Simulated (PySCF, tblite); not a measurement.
# C₂H₄GeSi: diradical character

Wanted: diradical character for C₂H₄GeSi (`C#[C][Ge][SiH3]`).

Programs: tblite 0.8.0 and PySCF 2.14.0, with routines of our own; each step states its level. All values are computed. Atoms count from 0.

### 1 The system as given

8 atoms, charge 0, high-spin multiplicity 3; geometry from: distance geometry.

### 2 Relaxing the molecule with GFN2-xTB, multiplicity 3

What the job is given:

```
{"job": {"kind": "relax", "method": "GFN2-xTB"}, "charge": 0, "multiplicity": 3}
Ge    -0.009200    -1.398000    -0.413400
Si     1.755900     0.089200    -0.105700
C     -1.678700    -0.533200    -0.075000
C     -2.723100     0.027300     0.148600
H      2.921800    -0.586100     0.504800
H      2.093300     0.808500    -1.311900
H      1.282100     1.051100     0.903300
H     -3.642100     0.541200     0.349300
```

Run with:

```bash
OMP_NUM_THREADS=1 python exch_run.py task.json out
```

One launch serves the whole session: the jobs run in the order shown.

The program printed:

```text
step      E/eV     max force
  0    -267.12691    1.503
  1    -267.15469    2.638
  2    -267.19900    0.382
  3    -267.20512    0.289
  4    -267.22163    0.263
  5    -267.22518    0.256
  6    -267.22999    0.220
  7    -267.23287    0.177
  8    -267.23520    0.137
  9    -267.23636    0.116
 10    -267.23736    0.085
 11    -267.23810    0.092
 12    -267.23863    0.088
 13    -267.23923    0.097
 14    -267.24005    0.117
 15    -267.24091    0.098
 16    -267.24147    0.056
 17    -267.24172    0.040
 18    -267.24184    0.035
 19    -267.24199    0.040
 20    -267.24216    0.044
 21    -267.24236    0.051
 22    -267.24255    0.045
 23    -267.24269    0.028
 24    -267.24277    0.022
 25    -267.24283    0.028
 26    -267.24294    0.049
 27    -267.24315    0.075
 28    -267.24354    0.096
 29    -267.24403    0.084
 30    -267.24444    0.053
 31    -267.24465    0.050
 32    -267.24483    0.051
 33    -267.24523    0.091
 34    -267.24595    0.133
 35    -267.24692    0.136
 36    -267.24760    0.088
 37    -267.24810    0.087
 38    -267.24868    0.077
 39    -267.24971    0.145
 40    -267.25147    0.217
 41    -267.25348    0.239
 42    -267.25446    0.181
 43    -267.25655    0.060
 44    -267.25708    0.062
 45    -267.25786    0.072
 46    -267.25816    0.036
 47    -267.25834    0.024
 48    -267.25839    0.017
```

Along the way: (not every step is listed)

```
step  energy from step 0 (eV)  largest force (eV/Å)
   0                   0.0000                1.5026
   1                  -0.0278                2.6383
   2                  -0.0721                0.3822
   3                  -0.0782                0.2888
   4                  -0.0947                0.2628
   5                  -0.0983                0.2561
   6                  -0.1031                0.2204
   7                  -0.1060                0.1773
   8                  -0.1083                0.1365
  11                  -0.1112                0.0921
  14                  -0.1131                0.1171
  17                  -0.1148                0.0396
  20                  -0.1153                0.0436
  23                  -0.1158                0.0282
  26                  -0.1160                0.0487
  29                  -0.1171                0.0842
  32                  -0.1179                0.0508
  35                  -0.1200                0.1365
  38                  -0.1218                0.0770
  41                  -0.1266                0.2392
  43                  -0.1296                0.0599
  44                  -0.1302                0.0624
  45                  -0.1309                0.0717
  46                  -0.1312                0.0359
  47                  -0.1314                0.0236
  48                  -0.1315                0.0167
```

Distances of close pairs at the start and the end, largest changes first:

```
   bond  before (Å)  after (Å)  change (Å)
Ge0–Si1       2.329      2.372      +0.044
 Si1–H5       1.444      1.471      +0.027
  C3–H7       1.072      1.054      -0.018
 Si1–H4       1.479      1.463      -0.017
 Ge0–C2       1.910      1.900      -0.010
  C2–C3       1.206      1.215      +0.009
 Si1–H6       1.472      1.469      -0.003
```

The final coordinates are the input of the step that follows.

### 3 Optimising the geometry at PBE0-D3(BJ)/def2-SVP, multiplicity 3

What the job is given:

```
{"job": {"kind": "geom", "xc": "PBE0", "basis": "def2-SVP", "d3": "d3bj", "grid": 1, "mult": 3}, "charge": 0, "multiplicity": 3}
Ge     0.010817    -1.573237    -0.003549
Si     1.667011     0.124846    -0.016671
C     -1.588075    -0.546828    -0.006567
C     -2.644112     0.053390     0.002415
H      2.908114    -0.645880     0.051754
H      1.653449     0.963375    -1.225152
H      1.547196     1.028438     1.135462
H     -3.536286     0.614721     0.013177
```

The program printed:

```text
step   0  E = -2444.08247781  max force = 0.022617
step   1  E = -2444.08712078  max force = 0.008815
step   2  E = -2444.08814113  max force = 0.003685
step   3  E = -2444.08845966  max force = 0.001426
step   4  E = -2444.08861113  max force = 0.000835
step   5  E = -2444.08866630  max force = 0.000734
step   6  E = -2444.08867353  max force = 0.000351
optimisation converged
```

Run time: 59 s. Hardware: 1 thread of Arm Neoverse N1, shared host; peak memory 0.39 GiB.

The steps of the relaxation:

```
step  energy from step 0 (eV)  largest force component (eV/Å)
   0                   0.0000                          1.1630
   1                  -0.1263                          0.4533
   2                  -0.1541                          0.1895
   3                  -0.1628                          0.0733
   4                  -0.1669                          0.0429
   5                  -0.1684                          0.0377
   6                  -0.1686                          0.0180
```

Close pairs (by a distance rule), those that changed most:

```
   bond  before (Å)  after (Å)  change (Å)
 Ge0–C2       1.900      1.869      -0.031
 Si1–H4       1.463      1.491      +0.028
 Si1–H6       1.469      1.494      +0.025
 Si1–H5       1.471      1.494      +0.023
  C3–H7       1.054      1.076      +0.021
  C2–C3       1.215      1.226      +0.011
Ge0–Si1       2.372      2.380      +0.007
```

The end geometry stands in the next job.

```csv
at the end point,value
dipole moment (D),n/a
⟨S²⟩,2.017
```

### 4 Relaxing the molecule at PBE0-D3(BJ)/def2-SVP, multiplicity 1 (broken symmetry allowed)

What the job is given:

```
{"job": {"kind": "geom", "xc": "PBE0", "basis": "def2-SVP", "d3": "d3bj", "grid": 1, "mult": 1, "from_first": true, "bs": true}, "charge": 0, "multiplicity": 1}
Ge    -0.058142    -1.258417    -0.006557
Si     1.854961     0.156533    -0.009580
C     -1.757082    -0.480376    -0.004870
C     -2.900902    -0.039297    -0.002365
H      3.035250    -0.752434     0.052727
H      1.905900     0.973873    -1.259659
H      1.837559     1.058568     1.181692
H     -3.899430     0.360375    -0.000519
```

The program printed:

```text
step   0  E = -2444.10230424  max force = 0.037822
step   1  E = -2444.11119214  max force = 0.025815
step   2  E = -2444.11635925  max force = 0.010230
step   3  E = -2444.11816222  max force = 0.002750
step   4  E = -2444.11845163  max force = 0.002689
step   5  E = -2444.11864313  max force = 0.001027
step   6  E = -2444.11865389  max force = 0.000435
optimisation converged
```

Run time: 65 s. Hardware: 1 thread of Arm Neoverse N1, shared host; peak memory 0.4 GiB.

The steps of the relaxation:

```csv
step,energy from step 0 (eV),largest force component (eV/Å)
0,0.0000,1.9449
1,-0.2419,1.3275
2,-0.3825,0.5260
3,-0.4315,0.1414
4,-0.4394,0.1383
5,-0.4446,0.0528
6,-0.4449,0.0224
```

Close pairs (by a distance rule), those that changed most:

| bond | before (Å) | after (Å) | change (Å) |
| --- | --- | --- | --- |
| Ge0–Si1 | 2.380 | 2.470 | +0.090 |
| Ge0–C2 | 1.869 | 1.923 | +0.054 |
| Si1–H4 | 1.491 | 1.498 | +0.007 |
| Si1–H5 | 1.494 | 1.500 | +0.005 |
| Si1–H6 | 1.494 | 1.499 | +0.004 |
| C3–H7 | 1.076 | 1.076 | +0.001 |
| C2–C3 | 1.226 | 1.225 | -0.001 |

The end geometry:

```xyz
8
charge 0, multiplicity 1
Ge   -0.01691   -1.82177    0.00124
Si    1.58542    0.05790   -0.00075
C    -1.46693   -0.55941   -0.00477
C    -2.47096    0.14307   -0.00819
H     3.01698   -0.38140    0.03548
H     1.37864    0.86783   -1.24566
H     1.33571    0.94008    1.18498
H    -3.34385    0.77252   -0.01145
```

| at the end point | value |
| --- | --- |
| point group (found at 0.08 Å tolerance) | Cs |
| dipole moment (D) | n/a |
| ⟨S²⟩ | 0.000 |

### 5 Diradical character: CASSCF and SC-NEVPT2/def2-SVP (2,2), geometry of multiplicity 3

Settings changed since step 4:

```diff
@@ -1,2 +1,2 @@
-{"job": {"kind": "geom", "xc": "PBE0", "basis": "def2-SVP", "d3": "d3bj", "grid": 1, "mult": 1, "from_first": true, "bs": true}, "charge": 0, "multiplicity": 1}
+{"job": {"kind": "cas", "basis": "def2-SVP", "active": "magnetic"}, "charge": 0, "high_spin_multiplicity": 3}
 Ge    -0.058142    -1.258417    -0.006557
```

With the program's defaults for keys left out, this is: CASSCF and SC-NEVPT2/def2-SVP spin states, gas phase.

The program printed:

```text
start orbitals: natural orbitals of the high-spin HF determinant (converged)
active space: 2 electrons in 2 orbitals, 30 closed; orbitals optimised for multiplicities 3 1
macro   0  E = -2441.8319078893  dE =  0.000e+00  |g| = 1.393e-01
macro   1  E = -2441.8366188199  dE = -4.711e-03  |g| = 4.883e-02
macro   2  E = -2441.8375856562  dE = -9.668e-04  |g| = 3.568e-02
macro   3  E = -2441.8377474985  dE = -1.618e-04  |g| = 1.866e-02
macro   4  E = -2441.8377993568  dE = -5.186e-05  |g| = 7.221e-03
macro   5  E = -2441.8378093406  dE = -9.984e-06  |g| = 4.458e-03
macro   6  E = -2441.8378115087  dE = -2.168e-06  |g| = 1.384e-03
macro   7  E = -2441.8378118897  dE = -3.810e-07  |g| = 4.170e-04
macro   8  E = -2441.8378119133  dE = -2.360e-08  |g| = 1.783e-04
CASSCF converged, mean energy = -2441.8378119133
2S+1 = 3  root 0  E(CAS) = -2441.83347570  E(NEVPT2) = -2442.37959886  occupations 1.000 1.000
2S+1 = 1  root 0  E(CAS) = -2441.84214812  E(NEVPT2) = -2442.39359773  occupations 1.892 0.108
2S+1 = 1  root 1  E(CAS) = -2441.75867942  E(NEVPT2) = -2442.34206551  occupations 1.002 0.998
2S+1 = 1  root 2  E(CAS) = -2441.67639199  E(NEVPT2) = -2442.25985499  occupations 1.892 0.108
D(spin-spin) = 0.1358 cm-1, E/D = 0.309
D(spin-orbit) = -27.2933 cm-1, D(total) = -27.1588 cm-1, E/D = 0.002
```

Run time: 6.7 s. Hardware: 1 thread of Arm Neoverse N1, shared host; peak memory 0.4 GiB.

From this job:

```
                   quantity          value
low less high spin (NEVPT2)  -8.8 kcal/mol
         diradical index y0           0.11
               zero-field D   -27.159 cm⁻¹
```

Mulliken spin populations of the high-spin state:

| atom | value (e) |
| --- | --- |
| Ge0 | 1.77 |
| Si1 | 0.11 |
| C2 | 0.01 |
| C3 | 0.09 |
| H4 | 0.00 |
| H5 | 0.01 |
| H6 | 0.01 |
| H7 | 0.00 |

### 6 Diradical character: CASSCF and SC-NEVPT2/def2-SVP (6,6), geometry of multiplicity 3

Settings changed since step 5:

```diff
@@ -1,2 +1,2 @@
-{"job": {"kind": "cas", "basis": "def2-SVP", "active": "magnetic"}, "charge": 0, "high_spin_multiplicity": 3}
+{"job": {"kind": "cas", "basis": "def2-SVP", "active": "natural", "max": 8}, "charge": 0, "high_spin_multiplicity": 3}
 Ge    -0.058142    -1.258417    -0.006557
```

With the program's defaults for keys left out, this is: CASSCF and SC-NEVPT2/def2-SVP spin states, gas phase.

The program printed:

```text
start orbitals: natural orbitals of the high-spin HF determinant (converged)
active space: 6 electrons in 6 orbitals, 28 closed; orbitals optimised for multiplicities 3 1
macro   0  E = -2441.9003120749  dE =  0.000e+00  |g| = 1.438e-01
macro   1  E = -2441.9069804757  dE = -6.668e-03  |g| = 4.449e-02
macro   2  E = -2441.9078381170  dE = -8.576e-04  |g| = 1.843e-02
macro   3  E = -2441.9078989323  dE = -6.082e-05  |g| = 9.032e-03
macro   4  E = -2441.9079207175  dE = -2.179e-05  |g| = 4.319e-03
macro   5  E = -2441.9079256778  dE = -4.960e-06  |g| = 2.426e-03
macro   6  E = -2441.9079276812  dE = -2.003e-06  |g| = 7.908e-04
macro   7  E = -2441.9079281550  dE = -4.738e-07  |g| = 4.843e-04
macro   8  E = -2441.9079285334  dE = -3.784e-07  |g| = 5.782e-04
macro   9  E = -2441.9079287120  dE = -1.786e-07  |g| = 4.102e-04
macro  10  E = -2441.9079287607  dE = -4.871e-08  |g| = 1.309e-04
CASSCF converged, mean energy = -2441.9079287607
2S+1 = 3  root 0  E(CAS) = -2441.90394453  E(NEVPT2) = -2442.37602453  occupations 1.936 1.935 1.001 1.000 0.064 0.064
2S+1 = 3  root 1  E(CAS) = -2441.71803133  E(NEVPT2) = -2442.24218186  occupations 1.941 1.872 1.049 0.949 0.132 0.057
2S+1 = 1  root 0  E(CAS) = -2441.91191299  E(NEVPT2) = -2442.38965768  occupations 1.940 1.933 1.887 0.118 0.066 0.056
2S+1 = 1  root 1  E(CAS) = -2441.83113707  E(NEVPT2) = -2442.33882047  occupations 1.936 1.935 1.004 0.999 0.064 0.062
2S+1 = 1  root 2  E(CAS) = -2441.75270626  E(NEVPT2) = -2442.26225436  occupations 1.955 1.918 1.858 0.146 0.076 0.047
D(spin-spin) = 0.1455 cm-1, E/D = 0.292
D(spin-orbit) = -28.3977 cm-1, D(total) = -28.2555 cm-1, E/D = 0.002
```

It took 5.1 s on 1 thread of Arm Neoverse N1, shared host; peak memory 0.4 GiB.

In short:

| quantity | value |
| --- | --- |
| low less high spin (NEVPT2) | -8.6 kcal/mol |
| diradical index y0 | 0.12 |
| zero-field D | -28.256 cm⁻¹ |

### 7 Diradical character: CASSCF and SC-NEVPT2/def2-SVP (6,6), geometry of multiplicity 3

Settings changed since step 6:

```diff
@@ -1,2 +1,2 @@
-{"job": {"kind": "cas", "basis": "def2-SVP", "active": "natural", "max": 8}, "charge": 0, "high_spin_multiplicity": 3}
+{"job": {"kind": "cas", "basis": "def2-SVP", "active": "natural", "max": 8, "thr": 0.006, "orbitals": "high"}, "charge": 0, "high_spin_multiplicity": 3}
 Ge    -0.058142    -1.258417    -0.006557
```

Level: CASSCF and SC-NEVPT2/def2-SVP spin states, gas phase.

The program printed:

```text
start orbitals: natural orbitals of the high-spin HF determinant (converged)
active space: 6 electrons in 6 orbitals, 28 closed; orbitals optimised for multiplicities 3
macro   0  E = -2441.9014036051  dE =  0.000e+00  |g| = 9.028e-02
macro   1  E = -2441.9059035468  dE = -4.500e-03  |g| = 3.296e-02
macro   2  E = -2441.9064858324  dE = -5.823e-04  |g| = 9.823e-03
macro   3  E = -2441.9065123877  dE = -2.656e-05  |g| = 3.775e-03
macro   4  E = -2441.9065205179  dE = -8.130e-06  |g| = 1.758e-03
macro   5  E = -2441.9065219764  dE = -1.459e-06  |g| = 1.296e-03
macro   6  E = -2441.9065225732  dE = -5.968e-07  |g| = 6.045e-04
macro   7  E = -2441.9065226590  dE = -8.578e-08  |g| = 3.652e-04
macro   8  E = -2441.9065226969  dE = -3.793e-08  |g| = 1.817e-04
CASSCF converged, mean energy = -2441.9065226969
2S+1 = 3  root 0  E(CAS) = -2441.90652270  E(NEVPT2) = -2442.37769020  occupations 1.936 1.935 1.001 1.001 0.064 0.063
2S+1 = 3  root 1  E(CAS) = -2441.71171749  E(NEVPT2) = -2442.23424770  occupations 1.767 1.611 1.209 1.040 0.190 0.183
2S+1 = 1  root 0  E(CAS) = -2441.90285424  E(NEVPT2) = -2442.38730629  occupations 1.941 1.933 1.892 0.113 0.066 0.055
2S+1 = 1  root 1  E(CAS) = -2441.84336519  E(NEVPT2) = -2442.34027280  occupations 1.936 1.935 1.004 0.999 0.064 0.063
2S+1 = 1  root 2  E(CAS) = -2441.76173271  E(NEVPT2) = -2442.26554641  occupations 1.954 1.920 1.870 0.134 0.074 0.048
D(spin-spin) = 0.1488 cm-1, E/D = 0.228
D(spin-orbit) = -48.9106 cm-1, D(total) = -48.7651 cm-1, E/D = 0.001
```

Run time: 4.4 s. Hardware: 1 thread of Arm Neoverse N1, shared host; peak memory 0.4 GiB.

J and the spin gap of this run are not to be taken as properties: the orbitals were optimised for multiplicity 3 alone, so the other state lies too high.

[end of part 1 of 4]
